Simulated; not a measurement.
# NH3 (SMILES N): wB97M-V/def2-TZVPPD

What is the electronic atomisation energy of NH3 at wB97M-V/def2-TZVPPD? 

Program for the calculation: unnamed code.

29 further runs of the same task are left out: 29 set aside as unsound or not needed.

### 1 Starting point

The species is NH3 (4 atoms), meant as a singlet with charge 0. SMILES: `N`. The coordinates come from a PBE0-D4/def2-TZVP relaxation.

Bond lengths: N1–H2 1.013 Å, N1–H3 1.013 Å, N1–H4 1.013 Å. Angles: H2–N1–H3 107.1°, H2–N1–H4 107.1°, H3–N1–H4 107.1°.

### 2 The energy at wB97M-V/def2-TZVPPD

Input file molecule.yaml:

```yaml
crystal:
  periodic: [false, false, false]
  atoms:
    - {symbol: "N", position_ang: [-0.069910, 0.249470, 0.110930]}
    - {symbol: H, position_ang: [0.490470, -0.301820, 0.749180]}
    - {symbol: H, position_ang: [-0.887480, -0.301940, -0.118910]}
    - {symbol: H, position_ang: [0.466920, 0.354280, -0.741200]}
basis:
  gaussian:
    orbitals: def2-TZVPPD.json
hamiltonian:
  xc: {name: wB97M-V}
accuracy: high
output: {orbitals: {seedname: orbitals}}
```

The basis set def2-TZVPPD is read from a file made from the Basis Set Exchange's data (not shown).

Command:

```bash
$ dft run molecule.yaml --threads 1 --pin off --max-ram 3480MiB --events-out events.jsonl --progress --plain --runs-dir runs
```

Output:

```text
Warning: RAYON_NUM_THREADS=1 ignored (pool sized by the plan → 1); use --threads N
Functional definition: wB97M-V
  name "wB97M-V"
  parameter omega = 0.3/bohr
  parameter cx = 0.15
  parameter cx01 = 1.007
  parameter cx10 = 0.259
  parameter css00 = 0.443
  parameter css04 = -1.437
  parameter css10 = -4.535
  parameter css20 = -3.390
  parameter css43 = 4.278
  parameter cos00 = 1.000
  parameter cos10 = 1.358
  parameter cos20 = 2.924
  parameter cos21 = -8.812
  parameter cos60 = -1.390
  parameter cos61 = 9.142
  parameter b = 6.0
  parameter c = 0.01
  gx(w, u) = 1 - cx + cx01*u + cx10*w
  gss(w, u) = css00 + css04*u^4 + css10*w + css20*w^2 + css43*w^4*u^3
  gos(w, u) = cos00 + cos10*w + (cos20 + cos21*u)*w^2 + (cos60 + cos61*u)*w^6
  exchange = spin_sum(e_x_unif_sr(omega)*gx(b97_w, b97_u_x)) + cx*exact_x_sr(omega) + exact_x_lr(omega)
  correlation = spin_sum(e_c_pw_mod_same_spin*gss(b97_w, b97_u_same))
      + integral(e_c_pw_mod_opposite_spin*gos(b97_w_opposite, b97_u_opposite)) + vv10(b, c)
1413 factors; integrals over basis functions are off by at most 3.1e-9 eV
234 factors; integrals over basis functions are off by at most 1.9e-9 eV
mean field evaluation 1: about -1535.2456 eV, gradient 4.5e1 eV
mean field evaluation 2: about -1535.5214 eV, gradient 4.2e1 eV
mean field evaluation 4: about -1538.8866 eV, gradient 2.3e-1 eV
mean field evaluation 8: about -1538.8876 eV, gradient 6.2e-3 eV
mean field evaluation 16: about -1538.8876 eV, gradient 2.2e-7 eV
mean field -1538.88759639 eV, -56.5530760720 hartree, gradient 5.0e-8 eV, S^2 0.000000; 0 other end points of the search recorded, 0 dependent functions left out
reference -1538.88760011 eV, -56.5530762085 hartree; 5, 5 occupied and 83, 83 virtual orbitals, 1413 factors
Total energy: -1538.88760011 eV, -56.5530762085 hartree
```

Run time: 12 s. Hardware: 1 thread of Arm Neoverse V1, shared host; peak memory 0.26 GiB.

### 3 The H atom

Input file job.yaml:

```yaml
crystal:
  periodic: [false, false, false]
  atoms:
    - {symbol: H, position_ang: [0.000000, 0.000000, 0.000000]}
basis:
  gaussian:
    orbitals: def2-TZVPPD.json
magnetization:
  spin_polarized: true
  initial_magnetization: 1
hamiltonian:
  xc: {name: wB97M-V}
accuracy: high
total_charge: 0
```

The basis set def2-TZVPPD is read from a file made from the Basis Set Exchange's data (not shown).

Run the same way, it converges to -0.49411 Eh (log not shown).

### 4 The N atom

Input file in.yaml:

```yaml
crystal:
  periodic: [false, false, false]
  atoms:
    - {symbol: N, position_ang: [0.000000, 0.000000, 0.000000]}
basis:
  gaussian:
    orbitals: def2-TZVPPD.json
magnetization:
  spin_polarized: true
  initial_magnetization: 3
hamiltonian:
  xc: {name: wB97M-V}
accuracy: high
```

The basis set def2-TZVPPD is read from a file made from the Basis Set Exchange's data (not shown).

Command:

```bash
$ dft run in.yaml --threads 1 --pin off --max-ram 3480MiB --events-out events.jsonl --progress --plain --runs-dir runs
```

Output (excerpt; [...] marks lines left out):

```text
Warning: RAYON_NUM_THREADS=1 ignored (pool sized by the plan → 1); use --threads N
[... 2 set-up lines as earlier in the session ...]
[...]
  gx(w, u) = 1 - cx + cx01*u + cx10*w
  gss(w, u) = css00 + css04*u^4 + css10*w + css20*w^2 + css43*w^4*u^3
  gos(w, u) = cos00 + cos10*w + (cos20 + cos21*u)*w^2 + (cos60 + cos61*u)*w^6
[...]
      + integral(e_c_pw_mod_opposite_spin*gos(b97_w_opposite, b97_u_opposite)) + vv10(b, c)
370 factors; integrals over basis functions are off by at most 2.9e-9 eV
118 factors; integrals over basis functions are off by at most 8.0e-10 eV
[...]
mean field -1485.54200443 eV, -54.5926617263 hartree, gradient 3.1e-8 eV, S^2 3.753260; 0 other end points of the search recorded, 0 dependent functions left out
reference -1485.54200659 eV, -54.5926618058 hartree; 5, 2 occupied and 32, 35 virtual orbitals, 370 factors
Total energy: -1485.54200659 eV, -54.5926618058 hartree
```

Run time: 2.9 s. Hardware: 1 thread of Arm Neoverse V1, shared host; peak memory 0.16 GiB.

### 5 What came out

Level: wB97M-V/def2-TZVPPD.

| quantity | value |
| --- | --- |
| molecule: total energy | -56.55308 Eh |
| molecule: HOMO energy | -10.18 eV |
| molecule: LUMO energy | 1.30 eV |
| molecule: HOMO–LUMO gap | 11.48 eV |
| H atom: total energy | -0.49411 Eh |
| H atom: ⟨S²⟩ | 0.750 |
| N atom: total energy | -54.59266 Eh |
| N atom: ⟨S²⟩ | 3.753 |
| electronic atomisation energy | 13.009 eV |

Taking the molecule apart into free atoms costs 13.01 eV (300 kcal/mol), before zero-point energy and without spin-orbit coupling.
